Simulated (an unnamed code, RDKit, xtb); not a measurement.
# C5H12NP: ranking a sample of isomers, part 2 of 2

A sample of isomers of C5H12NP is drawn. Aim: find which of them has the lowest free energy at 298.15 K, then its properties. The sample is small against all isomers, and the most stable one of this formula need not be in it.

xtb, the unnamed code and PySCF; isolated molecules. The steps go on from the part before.

### Step 6. Ranking at B3LYP-D3(BJ)/def2-SVP

| label | spin | r2SCAN-D4/def2-SVP (kcal/mol) | B3LYP-D3(BJ)/def2-SVP, relaxed (kcal/mol) | time |
| --- | --- | --- | --- | --- |
| c770a | singlet | 0.0 | 0.0 | 1.9 min |
| c508b | singlet | 23.7 | 22.3 | 75 s |
| c216c | singlet | 23.9 | 24.2 | 46 s |

c770a: Some bond lengths: C1–C2 1.527 Å, C2–C3 1.537 Å, C3–C4 1.538 Å, C2–C5 1.536 Å, C4–P7 1.906 Å, C5–P7 1.873 Å, N6–P7 1.728 Å, C1–H8 1.102 Å, C1–H9 1.102 Å, C1–H10 1.103 Å, C2–H11 1.107 Å, C3–H12 1.105 Å, C3–H13 1.103 Å, C4–H14 1.101 Å, C4–H15 1.103 Å, N6–H16 1.016 Å. Some angles: C1–C2–C3 113.6°, C1–C2–C5 113.8°, C3–C2–C5 105.1°, C2–C3–C4 108.4°, C3–C4–P7 108.2°, C2–C5–P7 108.1°, C4–P7–C5 90.5°, C4–P7–N6 103.6°, C5–P7–N6 99.6°, C1–C2–H11 108.2°.

c508b: Some bond lengths: C2–C3 1.544 Å, C3–C4 1.547 Å, C4–C5 1.516 Å, C1–N6 1.451 Å, C2–P7 1.907 Å, C4–P7 1.910 Å, N6–P7 1.718 Å, C1–H8 1.104 Å, C1–H9 1.101 Å, C1–H10 1.109 Å, N6–H11 1.017 Å, C2–H12 1.102 Å, C2–H13 1.101 Å, C3–H14 1.104 Å, C3–H15 1.105 Å, C4–H16 1.104 Å. Some angles: C2–C3–C4 97.1°, C3–C2–P7 91.2°, C3–C4–C5 119.1°, C3–C4–P7 91.0°, C5–C4–P7 119.6°, C1–N6–P7 121.0°, C2–P7–C4 74.8°, C2–P7–N6 103.3°, C4–P7–N6 100.7°, C2–C3–H14 110.7°.

c216c: Some bond lengths: C2–C3 1.530 Å, C4–C5 1.529 Å, C2–N6 1.457 Å, C4–N6 1.461 Å, C1–P7 1.667 Å, N6–P7 1.701 Å, C1–H8 1.093 Å, C1–H9 1.094 Å, C2–H10 1.103 Å, C2–H11 1.103 Å, C3–H12 1.102 Å, C3–H13 1.100 Å, C3–H14 1.102 Å, C4–H15 1.106 Å, C4–H16 1.102 Å, C5–H17 1.102 Å. Some angles: C3–C2–N6 113.2°, C5–C4–N6 113.7°, C2–N6–C4 117.0°, C2–N6–P7 124.9°, C4–N6–P7 118.1°, C1–P7–N6 108.1°, C2–C3–H12 110.9°, C2–C3–H13 110.8°, C2–C3–H14 110.9°, C3–C2–H10 109.9°.

### Step 7. Harmonic analysis of the finalists

The lowest few in one piece go on as finalists. In this search the thermal terms come from GFN2-xTB at its own nearest minimum. The first, c770a:

The input, start.xyz:

```xyz
19
c770a
C     -0.437891    -1.526364    -2.097630
C     -0.017981    -0.644750    -0.923643
C      0.697121    -1.414317     0.198919
C      0.867669    -0.470384     1.400682
C     -1.189948     0.071249    -0.235259
N      0.163119     2.232838     0.798940
P     -0.569380     0.781147     1.383618
H     -0.943926    -0.938823    -2.880030
H      0.430521    -2.024846    -2.558659
H     -1.137228    -2.311760    -1.763795
H      0.678126     0.128019    -1.303952
H      0.065781    -2.274355     0.486469
H      1.659809    -1.831285    -0.141236
H      0.907536    -1.012121     2.358179
H      1.797259     0.117892     1.325726
H      0.333667     2.932059     1.515640
H      0.958471     2.169297     0.165016
H     -1.639151     0.874909    -0.837796
H     -1.986111    -0.659168    -0.003783
```

On the command line:

```bash
$ xtb start.xyz --gfn 2 --ohess tight
```

Output, shortened:

```text
[...]
         ::                     SUMMARY                     ::
         :::::::::::::::::::::::::::::::::::::::::::::::::::::
         :: total energy             -22.282799317777 Eh    ::
         :: gradient norm              0.000260113273 Eh/a0 ::
         :: HOMO-LUMO gap              5.608120750398 eV    ::
         ::.................................................::
         :: SCC energy               -22.568248952471 Eh    ::
         :: -> isotropic ES            0.013803863883 Eh    ::
         :: -> anisotropic ES          0.004860744317 Eh    ::
         :: -> anisotropic XC          0.014000141761 Eh    ::
         :: -> dispersion             -0.014325777711 Eh    ::
         :: repulsion energy           0.285449634694 Eh    ::
         :: add. restraining           0.000000000000 Eh    ::
         :: total charge              -0.000000000000 e     ::
         :::::::::::::::::::::::::::::::::::::::::::::::::::::
[...]
          | TOTAL ENERGY              -22.282799317777 Eh   |
          | TOTAL ENTHALPY            -22.109021479543 Eh   |
          | TOTAL FREE ENERGY         -22.150975479537 Eh   |
          | GRADIENT NORM               0.000260111326 Eh/α |
[...]
```

### Step 8. Thermal terms of the finalists

As xtb prints them, at 298.15 K, with its own treatment of low modes:

| label | SMILES | spin | lowest mode (cm⁻¹) | zero-point (kcal/mol) | G − E (kcal/mol) |
| --- | --- | --- | --- | --- | --- |
| c770a | C[C@@H]1CC[P@@](N)C1 | singlet | 77 | 103.1 | 82.7 |
| c508b | CN[P@@]1CC[C@H]1C | singlet | 58 | 102.4 | 81.2 |
| c216c | C=PN(CC)CC | singlet | 62 | 101.9 | 80.1 |

### Step 9. Energies at the top level

Each finalist gets a single point at CCSD(T)/def2-SVP + MP2/def2-TZVPP - MP2/def2-SVP.

c770a, CCSD(T)/def2-SVP:

The input, input.yaml:

```yaml
crystal:
  periodic: [false, false, false]
  atoms:
    - symbol: C
      position_ang: [-0.437891, -1.526364, -2.097630]
    - symbol: C
      position_ang: [-0.017981, -0.644750, -0.923643]
    - symbol: C
      position_ang: [0.697121, -1.414317, 0.198919]
    - symbol: C
      position_ang: [0.867669, -0.470384, 1.400682]
    - symbol: C
      position_ang: [-1.189948, 0.071249, -0.235259]
    - symbol: "N"
      position_ang: [0.163119, 2.232838, 0.798940]
    - symbol: P
      position_ang: [-0.569380, 0.781147, 1.383618]
    - symbol: H
      position_ang: [-0.943926, -0.938823, -2.880030]
    - symbol: H
      position_ang: [0.430521, -2.024846, -2.558659]
    - symbol: H
      position_ang: [-1.137228, -2.311760, -1.763795]
    - symbol: H
      position_ang: [0.678126, 0.128019, -1.303952]
    - symbol: H
      position_ang: [0.065781, -2.274355, 0.486469]
    - symbol: H
      position_ang: [1.659809, -1.831285, -0.141236]
    - symbol: H
      position_ang: [0.907536, -1.012121, 2.358179]
    - symbol: H
      position_ang: [1.797259, 0.117892, 1.325726]
    - symbol: H
      position_ang: [0.333667, 2.932059, 1.515640]
    - symbol: H
      position_ang: [0.958471, 2.169297, 0.165016]
    - symbol: H
      position_ang: [-1.639151, 0.874909, -0.837796]
    - symbol: H
      position_ang: [-1.986111, -0.659168, -0.003783]
basis:
  gaussian:
    orbitals: def2-SVP
correlation:
  method: ccsd_t
  frozen_orbitals: {P: 5, H: 0, "N": 1, C: 1}
```

On the command line:

```bash
$ dft run input.yaml --threads 4 --pin off --max-ram 7830MiB --events-out events.jsonl --progress --plain --runs-dir runs
```

Output, shortened:

```text
Warning: RAYON_NUM_THREADS=4 ignored (pool sized by the plan → 4); use --threads N
Functional definition: HF
  name "HF"
[...]
1661 factors; integrals over basis functions are off by at most 1.1e-3 eV
[...]
mean field -16088.27774550 eV, -591.2333021209 hartree, gradient 2.7e-6 eV, S^2 0.000000; 0 other end points of the search recorded, 0 dependent functions left out
11 core orbitals not correlated: weight in the atoms' cores, before any rotation towards them, 1.000 or more for the frozen orbitals, at most 0.000 for the correlated occupied ones
reference -16088.27774550 eV, -591.2333021209 hartree; 21, 21 occupied and 130, 130 virtual orbitals, 1661 factors
second order -27.23911071 eV of doubles, -0.00000000 eV of singles
cycle   1  -28.59129028 eV  change    -1.4e0 eV  update   1.1e-1
[...]
cycle   9  -29.45774559 eV  change    1.1e-5 eV  update   1.8e-5
perturbative correction -0.96698923 eV, -0.0355361989 hartree
Total energy: -16118.70248033 eV, -592.3513905033 hartree
```

It took 68 s on 4 threads of Arm Neoverse V1, shared host; peak memory 1.8 GiB.

### Step 10. c770a at MP2/def2-TZVPP

The input, input.yaml:

```yaml
crystal:
  periodic: [false, false, false]
  atoms:
    - {symbol: C, position_ang: [-0.437891, -1.526364, -2.097630]}
    - {symbol: C, position_ang: [-0.017981, -0.644750, -0.923643]}
    - {symbol: C, position_ang: [0.697121, -1.414317, 0.198919]}
    - {symbol: C, position_ang: [0.867669, -0.470384, 1.400682]}
    - {symbol: C, position_ang: [-1.189948, 0.071249, -0.235259]}
    - {symbol: "N", position_ang: [0.163119, 2.232838, 0.798940]}
    - {symbol: P, position_ang: [-0.569380, 0.781147, 1.383618]}
    - {symbol: H, position_ang: [-0.943926, -0.938823, -2.880030]}
    - {symbol: H, position_ang: [0.430521, -2.024846, -2.558659]}
    - {symbol: H, position_ang: [-1.137228, -2.311760, -1.763795]}
    - {symbol: H, position_ang: [0.678126, 0.128019, -1.303952]}
    - {symbol: H, position_ang: [0.065781, -2.274355, 0.486469]}
    - {symbol: H, position_ang: [1.659809, -1.831285, -0.141236]}
    - {symbol: H, position_ang: [0.907536, -1.012121, 2.358179]}
    - {symbol: H, position_ang: [1.797259, 0.117892, 1.325726]}
    - {symbol: H, position_ang: [0.333667, 2.932059, 1.515640]}
    - {symbol: H, position_ang: [0.958471, 2.169297, 0.165016]}
    - {symbol: H, position_ang: [-1.639151, 0.874909, -0.837796]}
    - {symbol: H, position_ang: [-1.986111, -0.659168, -0.003783]}
basis:
  gaussian: {orbitals: def2-TZVPP}
correlation: {method: mp2, frozen_orbitals: {P: 5, H: 0, "N": 1, C: 1}}
```

On the command line:

```bash
$ dft run input.yaml --threads 4 --pin off --max-ram 7830MiB --events-out events.jsonl --progress --plain --runs-dir runs
```

Output, shortened:

```text
Warning: RAYON_NUM_THREADS=4 ignored (pool sized by the plan → 4); use --threads N
[... 2 set-up lines as earlier in the session ...]
[...]
2310 factors; integrals over basis functions are off by at most 9.5e-4 eV
[...]
mean field -16099.19283769 eV, -591.6344243601 hartree, gradient 1.6e-6 eV, S^2 0.000000; 0 other end points of the search recorded, 0 dependent functions left out
11 core orbitals not correlated: weight in the atoms' cores, before any rotation towards them, 1.000 or more for the frozen orbitals, at most 0.000 for the correlated occupied ones
reference -16099.19283769 eV, -591.6344243601 hartree; 21, 21 occupied and 364, 364 virtual orbitals, 2310 factors
second order -33.56161585 eV of doubles, -0.00000000 eV of singles
Total energy: -16132.75445353 eV, -592.8677909937 hartree
```

Run time: 23 s. Hardware: 4 threads of Arm Neoverse V1, shared host; peak memory 1.7 GiB.

### Step 11. c508b at CCSD(T)/def2-SVP

The input, input.yaml:

```yaml
crystal:
  periodic: [false, false, false]
  atoms:
    - symbol: C
      position_ang: [-1.502676, 2.458619, -0.400534]
    - symbol: C
      position_ang: [-0.709465, 0.152065, 2.736628]
    - symbol: C
      position_ang: [-0.217279, -1.136576, 2.043046]
    - symbol: C
      position_ang: [0.947990, -0.495801, 1.252636]
    - symbol: C
      position_ang: [1.281395, -1.026971, -0.127564]
    - symbol: "N"
      position_ang: [-0.937482, 1.224074, 0.110996]
    - symbol: P
      position_ang: [0.161423, 1.235030, 1.431275]
    - symbol: H
      position_ang: [-1.722451, 2.372178, -1.478800]
    - symbol: H
      position_ang: [-0.770089, 3.271165, -0.277346]
    - symbol: H
      position_ang: [-2.434952, 2.776615, 0.108702]
    - symbol: H
      position_ang: [-1.535864, 0.412352, -0.023706]
    - symbol: H
      position_ang: [-0.244190, 0.308800, 3.723455]
    - symbol: H
      position_ang: [-1.796985, 0.286662, 2.838979]
    - symbol: H
      position_ang: [-0.980715, -1.520686, 1.344643]
    - symbol: H
      position_ang: [0.057018, -1.975656, 2.707051]
    - symbol: H
      position_ang: [1.854530, -0.474127, 1.883057]
    - symbol: H
      position_ang: [0.421303, -0.927075, -0.808428]
    - symbol: H
      position_ang: [2.120591, -0.472515, -0.577774]
    - symbol: H
      position_ang: [1.564993, -2.092948, -0.087467]
basis:
  gaussian:
    orbitals: def2-SVP
total_charge: 0
magnetization:
  spin_polarized: false
correlation:
  method: ccsd_t
  frozen_orbitals: {P: 5, H: 0, "N": 1, C: 1}
```

On the command line:

```bash
$ dft run input.yaml --threads 4 --pin off --max-ram 7830MiB --events-out events.jsonl --progress --plain --runs-dir runs
```

Output, shortened:

```text
Warning: RAYON_NUM_THREADS=4 ignored (pool sized by the plan → 4); use --threads N
[... 2 set-up lines as earlier in the session ...]
[...]
1660 factors; integrals over basis functions are off by at most 1.4e-3 eV
[...]
mean field -16087.26886854 eV, -591.1962265763 hartree, gradient 9.6e-7 eV, S^2 0.000000; 0 other end points of the search recorded, 0 dependent functions left out
11 core orbitals not correlated: weight in the atoms' cores, before any rotation towards them, 1.000 or more for the frozen orbitals, at most 0.000 for the correlated occupied ones
reference -16087.26886854 eV, -591.1962265763 hartree; 21, 21 occupied and 130, 130 virtual orbitals, 1660 factors
second order -27.15817357 eV of doubles, -0.00000000 eV of singles
cycle   1  -28.52456520 eV  change    -1.4e0 eV  update   1.1e-1
[...]
cycle   9  -29.42467281 eV  change    1.1e-5 eV  update   2.6e-5
perturbative correction -0.97051568 eV, -0.0356657936 hartree
Total energy: -16117.66405703 eV, -592.3132291507 hartree
```

Run time: 68 s. Hardware: 4 threads of Arm Neoverse V1, shared host; peak memory 1.8 GiB.

For c216c the log finds that unrestricted Hartree-Fock orbitals lie lower, a sign to watch the closed-shell reference there.

### Step 12. Putting it together

Energies in kcal/mol from c770a; G adds the thermal terms to the CCSD(T)/def2-SVP + MP2/def2-TZVPP - MP2/def2-SVP energy. The columns left of the relaxed level are at the tight-binding geometries.

| label | SMILES | spin | GFN2-xTB | HF/STO-3G | r2SCAN-D4/def2-SVP | B3LYP-D3(BJ)/def2-SVP | HF/def2-SVP | MP2/def2-SVP | CCSD(T)/def2-SVP + MP2/def2-TZVPP - MP2/def2-SVP | G | share at equilibrium | T1 |
| --- | --- | --- | --- | --- | --- | --- | --- | --- | --- | --- | --- | --- |
| c770a | C[C@@H]1CC[P@@](N)C1 | singlet | 0.0 | 0.0 | 0.0 | 0.0 | 0.0 | 0.0 | 0.0 | 0.0 | 100.0 % | 0.009 |
| c508b | CN[P@@]1CC[C@H]1C | singlet | 17.3 | 24.8 | 23.7 | 22.3 | 23.3 | 25.1 | 25.6 | 24.1 | < 0.1 % | 0.010 |
| c216c | C=PN(CC)CC | singlet | 26.0 | 60.3 | 23.9 | 24.2 | 27.6 | 27.5 | 28.6 | 25.9 | < 0.1 % | 0.012 |

Lowest found: c770a, `C[C@@H]1CC[P@@](N)C1`, a singlet. Some bond lengths: C1–C2 1.527 Å, C2–C3 1.537 Å, C3–C4 1.538 Å, C2–C5 1.536 Å, C4–P7 1.906 Å, C5–P7 1.873 Å, N6–P7 1.728 Å, C1–H8 1.102 Å, C1–H9 1.102 Å, C1–H10 1.103 Å, C2–H11 1.107 Å, C3–H12 1.105 Å, C3–H13 1.103 Å, C4–H14 1.101 Å, C4–H15 1.103 Å, N6–H16 1.016 Å. Some angles: C1–C2–C3 113.6°, C1–C2–C5 113.8°, C3–C2–C5 105.1°, C2–C3–C4 108.4°, C3–C4–P7 108.2°, C2–C5–P7 108.1°, C4–P7–C5 90.5°, C4–P7–N6 103.6°, C5–P7–N6 99.6°, C1–C2–H11 108.2°.

```xyz
19

C    -0.4379   -1.5264   -2.0976
C    -0.0180   -0.6448   -0.9236
C     0.6971   -1.4143    0.1989
C     0.8677   -0.4704    1.4007
C    -1.1899    0.0712   -0.2353
N     0.1631    2.2328    0.7989
P    -0.5694    0.7811    1.3836
H    -0.9439   -0.9388   -2.8800
H     0.4305   -2.0248   -2.5587
H    -1.1372   -2.3118   -1.7638
H     0.6781    0.1280   -1.3040
H     0.0658   -2.2744    0.4865
H     1.6598   -1.8313   -0.1412
H     0.9075   -1.0121    2.3582
H     1.7973    0.1179    1.3257
H     0.3337    2.9321    1.5156
H     0.9585    2.1693    0.1650
H    -1.6392    0.8749   -0.8378
H    -1.9861   -0.6592   -0.0038
```

### Step 13. Results

This closing draws on all 2 parts.

| quantity | value |
| --- | --- |
| lowest structure found | C[C@@H]1CC[P@@](N)C1, singlet |
| next finalist | CN[P@@]1CC[C@H]1C, singlet, 24.1 kcal/mol higher in G |
| share at equilibrium, among the finalists | 100.0 % |
| funnel | 33 starts, 30 minima at GFN2-xTB, 16 screening runs, 3 relaxed, 3 ranked |

In words: The search ends on `C[C@@H]1CC[P@@](N)C1`. Among the finalists first place is clear (24.1 kcal/mol); structures outside the list aren't covered. GFN2-xTB, HF/STO-3G, r2SCAN-D4/def2-SVP, B3LYP-D3(BJ)/def2-SVP, HF/def2-SVP and MP2/def2-SVP already put its bonding pattern lowest among the structures in one piece. 6 minima inside the window were never screened. The search is not exhaustive (a finite list of starts, one conformer a finalist), so a lower isomer can't be ruled out. Only 10 drawn patterns were tried, so whole families of isomers are missing, and the result ranks this sample alone.
